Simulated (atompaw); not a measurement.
# A PAW (atompaw) potential for Si, from input to tests

Do these settings give a usable potential? It is generated, then checked for scattering, ghosts and hardness.

Method: atompaw 4.2.0.5, PBE, scalar-relativistic.

## Step 1: The design

The settings as typed:

```
element                 : silicon (Si, Z = 14)
type                    : PAW
frozen core             : [Ne]
valence charge          : 4
reference configuration : 3s2 3p2
partial waves           : 3s (bound): rc 2.10 bohr; 3s channel at -0.2 Ry: rc 2.10 bohr; 3p (bound): rc 2.10 bohr; 3p channel at 0.15 Ry: rc 2.10 bohr; 3d channel at 0.4 Ry: rc 2.10 bohr
local potential         : troulliermartins scheme with l = 3 at 0 Ry, radius 2.10 bohr
core correction         : smooth core density matched at 2.00 bohr
augmentation charge     : besselshape compensation charge, radius 1.65 bohr; PAW radius 2.10 bohr; waves and projectors: custom polynom2 7 10 vanderbiltortho
```

The outer shells as boxes (Hund's rule for the drawing; the calculation is spin-unpolarised):

```
[Ne] core
3s [↑↓]
3p [↑ ][↑ ][  ]
```

An earlier all-electron run gives the scale for the radii.

All-electron outer shells of the reference configuration (PBE, scalar-relativistic, ld1.x):

| shell | level (eV) | outermost node (bohr) | outermost maximum (bohr) |
| --- | --- | --- | --- |
| 2s | -139.50 | 0.15 | 0.45 |
| 2p | -95.56 | – | 0.39 |
| 3s | -10.81 | 0.72 | 1.80 |
| 3p | -4.08 | 0.72 | 2.17 |

## Step 2: Generating the potential

File Si.input:

```
Si 14
GGA-PBE scalarrelativistic loggrid 1500 logderivrange -3 5 201
3 3 0 0 0 0
3 1 2
0 0 0
c
c
v
c
v
2
2.10 1.65 2.10 2.00
y
-0.2
n
y
0.15
n
y
0.4
n
custom polynom2 7 10 vanderbiltortho besselshape
3 0 troulliermartins
2.10
2.10
2.10
2.10
2.10
PWSCFOUT
UPFDX 0.0125d0 UPFXMIN -7.d0 UPFZMESH 14.d0
END
```

The run is started by

```
$ atompaw < Si.input > Si.log
```

What the program wrote to the file Si (summary file):

```text
 Completed calculations for Si (AE)

 Exchange-correlation type: GGA, Perdew-Burke-Ernzerhof

 Radial integration grid is logarithmic 
 r0 =   5.6515946E-04 h =   7.9122324E-03   n =      1500 rmax =   8.0000000E+01

 Scalar relativistic calculation

 AEatom converged in  30 iterations
   nz     =  14.00
   delta  =       2.219829244324E-17

 All Electron Orbital energies:         
  n  l      occupancy      energy
  1  0      2.0000000E+00 -1.3126400E+02
  2  0      2.0000000E+00 -1.0253096E+01
  3  0      2.0000000E+00 -7.9472925E-01
  2  1      6.0000000E+00 -7.0234712E+00
  3  1      2.0000000E+00 -2.9996295E-01

 Total energy
   Total                    :     -579.67368138932579

 ---
 Completed calculations for Si (SC)

 Exchange-correlation type: GGA, Perdew-Burke-Ernzerhof

 Radial integration grid is logarithmic 
 r0 =   5.6515946E-04 h =   7.9122324E-03   n =      1500 rmax =   8.0000000E+01

 Scalar relativistic calculation

 SCatom converged in   1 iterations
   nz     =  14.00
   delta  =       1.698419930797E-18

 Valence Electron Orbital energies:         
  n  l      occupancy      energy
   3  0      2.0000000E+00 -7.9472925E-01
   3  1      2.0000000E+00 -2.9996295E-01

 Total energy
   Total                    :     -579.67368138938764
   Valence                  :      -46.32758577969085

 PAW parameters: 
       lmax =            2
         rc =    2.1004209338170639     
        irc =         1040
   rc_shape =    1.6564863621033166     
    rc_vloc =    2.1004209338170639     
    rc_core =    2.0030104888169538     
   Vloc: Norm-conserving Troullier-Martins with l= 3;e=   0.0000E+00
   Projector type: improved polynomial pseudization + Vanderbilt ortho.
   Bessel compensation charge shape zeroed at   1.6565E+00

 Number of basis functions     5
 No.   n  nodes  l      Energy         Cp coeff         Occ
  1    3    2    0   -0.7947292E+00  0.8444865E+03  0.2000000E+01
  2  999    3    0   -0.2000000E+00  0.1830040E+03  0.0000000E+00
  3    3    1    1   -0.2999630E+00  0.6973100E+04  0.2000000E+01
  4  999    2    1    0.1500000E+00  0.1703593E+04  0.0000000E+00
  5  999    0    2    0.4000000E+00 -0.1323247E+02  0.0000000E+00

 Eigenvalues of overlap operator (in the basis of projectors):
    1        8.18869663E-02
    2        1.01288280E+00
    3        5.14436520E+00
    4        7.74582560E+02
    5        9.77353576E+03

 Orbital leakage outside PAW augmentation regions
   orb  is_core?  %out_of_sphere
   1 0    T           0.00
   2 0    T           0.01
   3 0    F          47.18
   2 1    T           0.03
   3 1    F          68.15

 Summary of PAW energies
   Total valence energy     :    -46.32759056515631
   Smooth energy            :     10.29232832718358
   One center               :    -56.61991889233988
   Smooth kinetic           :      2.61050982493436
   Vloc energy              :      0.14089624556444
   Smooth exch-corr         :     -2.26610804586856
   One-center xc            :    -39.03123682143544

  Detected negative values for pseudo core + nhat
    which may cause trouble 
  Please try reducing rc_core and or adjusting compensation charge shape
```

It took 1.7 s on 1 thread of Intel Xeon Platinum 8488C, shared host.

All-electron and pseudo partial waves u(r) = r·R(r), from the program's wave files:

```tsv
r (bohr)	3s AE	3s PS	3p AE	3p PS
0.081	0.1574	0.0476	-0.0753	0.0027
0.162	-0.0350	0.0952	-0.1783	0.0109
0.242	-0.2186	0.1421	-0.2411	0.0242
0.323	-0.3192	0.1895	-0.2588	0.0425
0.404	-0.3359	0.2366	-0.2391	0.0655
0.485	-0.2909	0.2834	-0.1938	0.0927
0.565	-0.2078	0.3291	-0.1335	0.1231
0.646	-0.1027	0.3745	-0.0640	0.1568
0.727	0.0108	0.4189	0.0088	0.1929
0.808	0.1238	0.4619	0.0814	0.2307
0.888	0.2297	0.5027	0.1505	0.2690
0.969	0.3276	0.5419	0.2164	0.3080
1.050	0.4146	0.5785	0.2774	0.3466
1.131	0.4899	0.6122	0.3329	0.3841
1.212	0.5538	0.6426	0.3830	0.4200
1.292	0.6062	0.6689	0.4273	0.4534
1.373	0.6493	0.6917	0.4670	0.4847
1.454	0.6830	0.7102	0.5017	0.5132
1.535	0.7079	0.7243	0.5314	0.5385
1.615	0.7247	0.7339	0.5561	0.5602
1.696	0.7346	0.7392	0.5766	0.5788
1.777	0.7382	0.7402	0.5930	0.5940
1.858	0.7364	0.7371	0.6056	0.6060
1.938	0.7300	0.7302	0.6146	0.6147
2.019	0.7196	0.7196	0.6205	0.6205
2.100	0.7059	0.7059	0.6235	0.6235
```

## Step 3: Logarithmic derivatives

Taken from the files of the generation run. The phase is arctan(r·u′/u) with u = r·R, unwrapped, with energies in Ry. A pole is an energy at which the radial function vanishes at the test radius. The pseudo phase is shifted by a multiple of π to meet the all-electron one at the reference energy. Levels narrower than the energy grid can be missing from the poles. The last column is the largest difference on the grid between −1 and +1 Ry.

```tsv
channel	radius (bohr)	reference (Ry)	poles AE	poles PS	window around the reference with phases within 0.05 rad (Ry)	largest difference near zero (rad)
s	2.10	-0.79	1.52	1.52	the whole range	0.000
p	2.10	-0.30	2.48	2.46	below 4.5	0.000
d	2.10	0.40	3.24	3.84	below 2.3	0.012
```

Phases (rad) along the scan:

```tsv
E (Ry)	d AE	d PS	p AE	p PS
-3.00	1.304	1.310	1.244	1.244
-2.52	1.282	1.288	1.202	1.202
-2.04	1.254	1.260	1.141	1.141
-1.56	1.216	1.223	1.045	1.045
-1.08	1.164	1.170	0.872	0.872
-0.60	1.083	1.088	0.501	0.501
-0.12	0.944	0.947	-0.251	-0.251
0.36	0.661	0.661	-0.926	-0.926
0.84	0.019	0.031	-1.239	-1.239
1.32	-0.788	-0.746	-1.393	-1.394
1.80	-1.198	-1.149	-1.486	-1.486
2.28	-1.387	-1.337	-1.549	-1.551
2.76	-1.496	-1.442	-1.599	-1.602
3.24	-1.571	-1.510	-1.641	-1.649
3.72	-1.632	-1.560	-1.682	-1.697
4.20	-1.689	-1.601	-1.726	-1.755
4.68	-1.750	-1.637	-1.776	-1.842
```

## Step 4: Plane-wave convergence, by spherical Bessel functions

A separate test, outside the generator: the pseudo-atom's Hamiltonian at the reference potential is diagonalised in spherical Bessel functions j_l(qr) that vanish at 20 bohr, with q² up to the cutoff.

All-electron valence levels (Ry): 3s -0.7947, 3p -0.3000. The lowest levels of each channel (Ry) by cutoff; the last column sums, over occupied levels, occupation times the distance from the level at 400 Ry. A positive value at high cutoff is not a bound level.

```tsv
cutoff (Ry)	s #1	p #1	d #1	f #1	Σ f·Δε (mRy)
6	-0.7925	-0.2974	0.0550	0.1092	9.4
8	-0.7938	-0.2995	0.0548	0.1092	2.8
10	-0.7944	-0.2999	0.0547	0.1092	0.8
12	-0.7947	-0.3000	0.0547	0.1092	0.1
15	-0.7947	-0.3000	0.0546	0.1092	0.0
400	-0.7947	-0.3000	0.0546	0.1092	0.0
```

The sum stays within 10 mRy from 6 Ry or less and within 1 mRy from 10 Ry. The sum leaves out empty levels, which can need more. Ghost test: no level below the all-electron spectrum of its channel (s, p, d, f tested).

## Step 5: Results

| quantity | value |
| --- | --- |
| cutoffs for 10 and 1 mRy, occupied levels | 6 Ry or less and 10 Ry |
| bound ghosts | none found |
| largest phase difference near zero energy, channels read | 0.012 rad |
| lowest eigenvalue of the overlap (Bessel basis) | 0.073 (s) |
| share of valence orbitals outside the PAW sphere | 3s 47 %, 3p 68 % |
| UPF file | not written |

**Reading.** The potential is soft on the atom at that tolerance: the looser tolerance needs 6 Ry or less. The Bessel-basis test finds no level below the valence levels. Near zero energy the phases of the channels with partial waves agree within 0.012 rad. The pseudo core plus compensation charge is negative at some radii, so no UPF file was written. All of this concerns the isolated atom, not yet a solid.
